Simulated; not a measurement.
# 8 CH3Cl in a periodic box: molecular dynamics, part 2 of 3

Aim: see how the packed molecules move, order and perhaps react. The start is relaxed first. Runs: 300 steps of 0.5 fs under a Langevin thermostat at 350 K; 400 steps of 0.5 fs at constant energy, with velocities drawn for 350 K. The molecules were packed at random to 1.139 g/cm³.

DFT PBE+D3(BJ), plane waves, PAW, scalar-relativistic, no spin polarisation. The steps go on from the part before.

## Step 4: Run 1

300 steps of 0.5 fs under a Langevin thermostat at 350 K, from the relaxed start.

File input.yaml:

```yaml
accuracy: low
crystal:
  lattice:
    - [8.381516, 0.0, 0.0]
    - [0.0, 8.381516, 0.0]
    - [0.0, 0.0, 8.381516]
  atoms:
    - { symbol: C, position: [0.39782177, 0.42111304, 0.56497094] }
    - { symbol: Cl, position: [0.50220996, 0.51672019, 0.72583201] }
    - { symbol: H, position: [0.40155961, 0.5012297, 0.46192151] }
    - { symbol: H, position: [0.45925597, 0.30847663, 0.53942843] }
    - { symbol: H, position: [0.27465838, 0.39812018, 0.60359227] }
    - { symbol: C, position: [0.75990813, 0.35742237, 0.03965918] }
    - { symbol: Cl, position: [0.66303086, 0.5257147, 0.12887919] }
    - { symbol: H, position: [0.68972427, 0.32010819, -0.06439057] }
    - { symbol: H, position: [0.87903284, 0.39560576, 0.00217313] }
    - { symbol: H, position: [0.76648121, 0.26140955, 0.1286807] }
    - { symbol: C, position: [0.89456072, 0.91918817, 0.86979219] }
    - { symbol: Cl, position: [1.03933298, 0.77151402, 0.81451138] }
    - { symbol: H, position: [0.93618585, 1.03558358, 0.82767252] }
    - { symbol: H, position: [0.78136549, 0.8889517, 0.81242916] }
    - { symbol: H, position: [0.88226214, 0.91728446, 0.99957814] }
    - { symbol: C, position: [0.96710963, 0.02588036, 0.35219399] }
    - { symbol: Cl, position: [0.7717848, -0.05891375, 0.38052246] }
    - { symbol: H, position: [0.99729259, 0.09493509, 0.45871445] }
    - { symbol: H, position: [1.05216193, -0.07122504, 0.33375237] }
    - { symbol: H, position: [0.9634384, 0.10322493, 0.24704074] }
    - { symbol: C, position: [0.41812931, 0.93871449, 0.62173106] }
    - { symbol: Cl, position: [0.47330452, 1.07049531, 0.7818089] }
    - { symbol: H, position: [0.44277902, 0.99898654, 0.50886699] }
    - { symbol: H, position: [0.48884336, 0.82937714, 0.63245491] }
    - { symbol: H, position: [0.29112761, 0.9116344, 0.63415571] }
    - { symbol: C, position: [0.8708607, 0.4303444, 0.47457799] }
    - { symbol: Cl, position: [0.95930417, 0.3568856, 0.65757333] }
    - { symbol: H, position: [0.83330001, 0.55371571, 0.49465814] }
    - { symbol: H, position: [0.96234433, 0.42298416, 0.38099208] }
    - { symbol: H, position: [0.76817379, 0.35478091, 0.44621563] }
    - { symbol: C, position: [0.23741063, 0.37295212, 0.06070176] }
    - { symbol: Cl, position: [0.30753207, 0.23870004, 0.2121806] }
    - { symbol: H, position: [0.13062983, 0.43339848, 0.10559067] }
    - { symbol: H, position: [0.33211325, 0.45925127, 0.037526] }
    - { symbol: H, position: [0.21197926, 0.3037639, -0.04711077] }
    - { symbol: C, position: [0.38702054, 0.82531022, 0.09909538] }
    - { symbol: Cl, position: [0.29947915, 0.73067039, 0.27188792] }
    - { symbol: H, position: [0.3173452, 0.9323106, 0.07292472] }
    - { symbol: H, position: [0.51041125, 0.85650122, 0.12909685] }
    - { symbol: H, position: [0.38186516, 0.74067905, -0.00010167] }
basis:
  ecutwfc: 420.0
kpoints:
  mp_grid: { grid: [1, 1, 1] }
hamiltonian:
  xc: pbe
  dispersion: d3bj
scf:
  occupations: { method: fermi_dirac, width: 0.02 }
  lower_state_search: "off"
md:
  timestep: 0.5
  n_steps: 300
  ensemble: nvt_langevin
  temperature: 350.0
  initial_velocities: maxwell_boltzmann
  seed: 662010
  friction: 0.02
```

On the command line:

```bash
dft run input.yaml --threads 1 --pin off --max-ram 3072MiB --backend cpu --events-out ev --progress --plain --runs-dir out
```

Log, cut to the lines that bear on the results:

```text
Warning: md: disabling space-group detection — thermal motion breaks the input geometry's symmetry, so no spatial operation reduces the k-mesh or symmetrises the density; time reversal is kept, so that k and −k are solved as one point where they differ and the mesh holds both, and exact [...]
Warning: RAYON_NUM_THREADS=1 ignored (pool sized by the plan → 1); use --threads N
[...]
Pseudopotentials: kind: paw
Pseudopotential: C, paw, valence charge 4, recommended cutoff 420 eV (normal), C.paw
Pseudopotential: Cl, paw, valence charge 7, recommended cutoff 420 eV (normal), Cl.paw
[...]
Bands: 96, of which v1, the nominal top of the filled ones, is band 56 counted from 1 (55 counted from 0)
Symmetry: 1 space group operations
k-points: 1
[...]
SCF iter   1: F=—  HF=-11036.659090 eV  |F-HF|=—  |Δ(HF+E_count)|=         —  Δρ=1.73e-3  dr2=1.72e-2  ethr=1.77e-3  ⟨swp⟩=7.0  Hψ=449  notcnv=0  defer=11
[...]
md step     0: t =     0.00 fs  T =   341.2 K  F+E_penalty+E_count = -11036.66465188 eV  E_kin = 1.764399 eV  (7 SCF iters)
[...]
md step     5: t =     2.50 fs  T =   289.2 K  F+E_penalty+E_count = -11036.20925271 eV  E_kin = 1.495501 eV  (5 SCF iters)
md step     6: t =     3.00 fs  T =   283.8 K  F+E_penalty+E_count = -11036.15959857 eV  E_kin = 1.467338 eV  (5 SCF iters)
```

## Step 5: The output, continued: dynamics from the start

The log, continued, cut to the lines that bear on the results:

```text
md step     7: t =     3.50 fs  T =   275.6 K  F+E_penalty+E_count = -11036.14370881 eV  E_kin = 1.424794 eV  (5 SCF iters)
[...]
md step    24: t =    12.00 fs  T =   232.3 K  F+E_penalty+E_count = -11036.00102085 eV  E_kin = 1.201242 eV  (5 SCF iters)
[...]
md step    41: t =    20.50 fs  T =   255.6 K  F+E_penalty+E_count = -11035.92563486 eV  E_kin = 1.321810 eV  (5 SCF iters)
[...]
  atom   3  H      0.30560888    -0.20409604     0.22922896
  atom   4  H     -0.77583282     1.53170692    -0.04053030
  atom   5  H     -0.03681304    -0.25958770     0.54008445
  atom   6  C     -1.65490967     0.69814837    -0.25048012
  atom   7  Cl     0.05558880    -0.87776191     0.25657838
  atom   8  H      0.28558652     0.12872522     0.07593797
[...]
--- MD trajectory: 300 steps, t = 0.0 → 150.0 fs ---
  final state: T = 302.9 K   F+E_penalty+E_count = -11035.03458947 eV   E_kin = 1.565884 eV
```

Run time: 7.3 min. Hardware: 1 thread of Intel Xeon 6975P-C (Granite Rapids), shared host; peak memory 0.63 GiB.

## Step 6: Frames and traces

One step in 16; energies are changes from step 0; msd is the mean square displacement from the start, the centre of mass held:

```
time (fs)  T (K)  potential energy change (meV/atom)  msd H (Å²)  msd C (Å²)  msd Cl (Å²)
      0.0    341                                 0.0       0.000       0.000        0.000
      8.0    189                                25.0       0.018       0.006        0.001
     16.0    275                                14.0       0.046       0.016        0.003
     24.0    269                                18.4       0.097       0.025        0.006
     32.0    292                                22.1       0.148       0.045        0.011
     40.0    264                                25.6       0.200       0.068        0.019
     48.0    284                                22.1       0.254       0.080        0.027
     56.0    265                                29.4       0.316       0.096        0.036
     64.0    271                                28.9       0.354       0.112        0.041
     72.0    323                                28.6       0.394       0.139        0.044
     80.0    316                                28.7       0.421       0.159        0.050
     88.0    280                                34.0       0.416       0.160        0.058
     96.0    324                                27.5       0.428       0.147        0.064
    104.0    332                                29.4       0.466       0.138        0.065
    112.0    309                                31.4       0.473       0.140        0.064
    120.0    334                                29.2       0.480       0.145        0.063
    128.0    289                                40.6       0.522       0.149        0.064
    136.0    362                                31.6       0.515       0.161        0.064
    144.0    325                                36.9       0.522       0.175        0.063
    150.0    303                                40.8       0.541       0.184        0.063
```

time (fs), T (K) and a bar:
```
      0.0        341 #########################
      6.5        231 ####
     13.0        208 
     19.5        225 ###
     26.0        273 ############
     32.5        302 ##################
     39.0        278 #############
     45.5        280 ##############
     52.0        265 ###########
     58.5        275 #############
     65.0        262 ##########
     71.5        315 ####################
     78.5        271 ############
     85.0        342 ##########################
     91.5        365 ##############################
     98.0        336 ########################
    104.5        324 ######################
    111.0        299 #################
    117.5        332 ########################
    124.0        352 ###########################
    130.5        332 ########################
    137.0        362 #############################
    143.5        342 ##########################
    150.0        303 ##################
```

Pair distribution over the second half of the run:

```
r (Å)  g H–H  g C–H  g Cl–H
 0.68   0.00   0.00    0.00
 0.84   0.00   0.00    0.00
 1.00   0.00  12.85    0.00
 1.16   0.00  17.72    0.00
 1.32   0.00   0.03    0.00
 1.48   0.01   0.00    0.00
 1.64   1.11   0.00    0.00
 1.80   5.72   0.00    0.00
 1.96   1.14   0.00    0.00
 2.12   0.07   0.00    0.09
 2.28   0.19   0.00    2.48
 2.44   0.23   0.00    3.78
 2.60   0.27   0.00    1.05
 2.76   0.56   0.06    0.80
 2.92   0.68   0.21    1.00
 3.08   0.76   0.45    1.20
 3.24   0.68   0.78    1.41
 3.40   0.75   0.78    1.22
 3.56   0.88   1.04    1.17
 3.72   0.81   1.35    1.22
 3.88   1.07   1.09    1.00
 4.04   1.34   1.25    0.72
```

First peaks of g(r) (not always the tallest), and, where a minimum follows, the mean number of second-named atoms round a first-named one up to the next minimum:

```
pair  peak (Å)  height  minimum (Å)  neighbours
 H–H      1.80     5.7         2.12         2.0
 C–H      1.08    27.2         1.40         3.0
Cl–H      2.36     4.2            -           -
```

Maxima of the velocity power spectrum (cm⁻¹, relative height; resolution about 440 cm⁻¹): 830 (52), 1390 (44), 3060 (62).

## Step 7: Frames from the trajectory

Positions (Å) and forces (eV/Å):

```xyz
40
Lattice="8.382 0.000 0.000 0.000 8.382 0.000 0.000 0.000 8.382" Properties=species:S:1:pos:R:3:forces:R:3 pbc="T T T" time_fs=75.0 T=328 dE=1.1875
C     3.565    3.448    4.494   -1.049   -0.951    0.250
Cl    4.106    4.392    5.991   -0.364   -0.372   -0.971
H     3.794    3.972    3.534   -0.043   -0.063    0.878
H     4.110    2.471    4.575   -0.338    0.759   -0.176
H     2.428    3.202    4.568    1.814    0.655    0.044
C     5.808    2.758    0.517    2.115   -1.084    0.156
Cl    5.577    4.388    1.012   -0.036    1.518    1.044
H     5.207    2.714   -0.355   -0.754   -1.023   -0.813
H     6.874    2.625    0.223   -0.430    0.231   -0.134
H     5.686    2.022    1.327   -0.739    0.239   -0.212
C     7.559    7.671    7.325    0.787    0.793   -0.806
Cl    8.740    6.427    6.829    0.298   -0.135   -0.190
H     7.613    8.585    6.657    0.581   -0.584    1.122
H     6.635    7.267    7.049   -1.746   -0.820   -0.062
H     7.660    7.734    8.408   -0.078    0.643   -0.091
C     8.425   -0.113    2.651   -0.262   -0.290    0.683
Cl    6.743   -0.348    3.356    0.595    0.241   -0.239
H     9.112    0.244    3.440   -0.467    0.055   -0.126
H     8.775   -1.113    2.362   -0.196    0.360   -0.271
H     8.377    0.618    1.837   -0.049   -0.221    0.045
C     3.252    7.785    5.197    1.996   -0.699   -0.235
Cl    3.919    8.968    6.424   -0.506   -0.165   -0.457
H     3.110    8.233    4.188    0.237    0.007    0.725
H     4.056    6.977    5.189   -0.961    0.864   -0.380
H     2.352    7.322    5.561   -0.595    0.104    0.338
C     7.617    3.634    4.202    0.223    0.155   -0.338
Cl    7.887    2.856    5.740   -0.005   -0.401    1.004
H     8.074    4.606    4.225    0.059    0.720    0.106
H     8.157    3.042    3.495    0.252   -0.475   -0.853
H     6.571    3.693    3.944   -0.478    0.009    0.060
C     1.785    3.424    0.452    1.990   -2.110   -1.262
Cl    2.461    2.089    1.536   -0.600    0.482   -0.179
H     0.885    3.808    0.786   -1.837    0.744    1.198
H     2.603    4.125    0.472    0.064    0.517   -0.344
H     1.620    2.948   -0.541    0.347    0.367    0.478
C     3.293    7.025    0.830    0.248    0.148   -1.551
Cl    2.607    6.212    2.201   -0.108   -0.637    0.962
H     3.308    8.083    1.009    0.053    0.737    0.293
H     4.331    6.691    0.637   -0.545   -0.081    0.000
H     2.616    6.891   -0.041    0.529   -0.237    0.302
40
Lattice="8.382 0.000 0.000 0.000 8.382 0.000 0.000 0.000 8.382" Properties=species:S:1:pos:R:3:forces:R:3 pbc="T T T" time_fs=150.0 T=303 dE=1.6301
C     3.780    3.481    4.857    0.406   -1.114   -1.474
Cl    4.223    4.459    6.238    0.149    0.295    0.436
H     4.089    4.011    3.938    0.306   -0.204    0.229
H     4.278    2.445    4.924   -0.776    1.532   -0.041
H     2.693    3.408    4.732   -0.037   -0.260    0.540
C     6.130    2.533    0.641   -1.655    0.698   -0.251
Cl    5.743    4.279    1.065    0.056   -0.878    0.257
H     5.402    2.242   -0.132    0.286    0.129    0.076
H     7.106    2.583    0.268    1.560   -0.084   -0.765
H     6.069    1.825    1.456   -0.193    0.165    0.745
C     7.246    7.254    7.376    0.628   -0.312   -0.031
Cl    8.730    6.293    6.700   -0.973    1.120    0.173
H     7.240    8.379    7.190    0.367   -1.477   -0.076
H     6.388    6.722    6.952   -0.017    0.321   -0.220
H     7.296    6.979    8.434   -0.054    0.392    0.046
C     8.278    0.005    2.991    0.104   -3.320   -0.932
Cl    6.620   -0.625    3.304   -0.041    0.133    0.179
H     8.950   -0.407    3.748   -0.086    0.276    0.194
H     8.558   -0.489    2.023    0.001    0.738    0.596
H     8.254    1.037    2.939    0.030    2.116   -0.068
C     3.546    7.964    4.904    1.987   -1.614    1.397
Cl    3.878    8.974    6.546   -0.654   -1.078   -2.070
H     3.827    8.502    3.993   -0.250    0.399    0.431
H     4.245    7.061    5.023   -0.392    1.334   -0.091
H     2.601    7.426    4.880   -0.725    0.876    0.330
C     7.775    3.671    4.095   -1.168    1.797    0.887
Cl    7.904    2.949    5.795   -0.137    0.068   -1.097
H     8.182    4.727    4.208    0.092   -1.320   -0.345
H     8.274    3.023    3.366    0.041    0.232    0.198
H     6.681    3.878    3.848    1.163   -0.796    0.303
C     1.866    3.315    0.237   -0.120   -0.712    0.437
Cl    2.565    2.136    1.428   -0.122   -0.107    0.233
H     1.116    3.888    0.790   -0.286   -0.169   -0.236
H     2.710    3.979    0.070   -0.055   -0.004   -0.779
H     1.466    2.681   -0.601    0.499    1.014    0.500
C     3.138    7.080    0.519   -1.864   -1.415   -0.722
Cl    2.707    6.204    2.094    0.699    0.490   -0.595
H     2.851    8.104    0.595    0.106    1.003    0.619
H     4.149    6.962    0.122    0.014   -0.372    0.577
H     2.352    6.674   -0.187    1.107    0.111    0.409
```

Reading of run 1. Against a set 350 K the second half averages 325 K with a spread of 34 K (in equilibrium 40 atoms would scatter by about 45 K, over a far longer run). Over the second half H atoms stand 0.7 Å (root mean square) from where they began, and the farthest move is 1.5 Å.

[end of part 2 of 3]
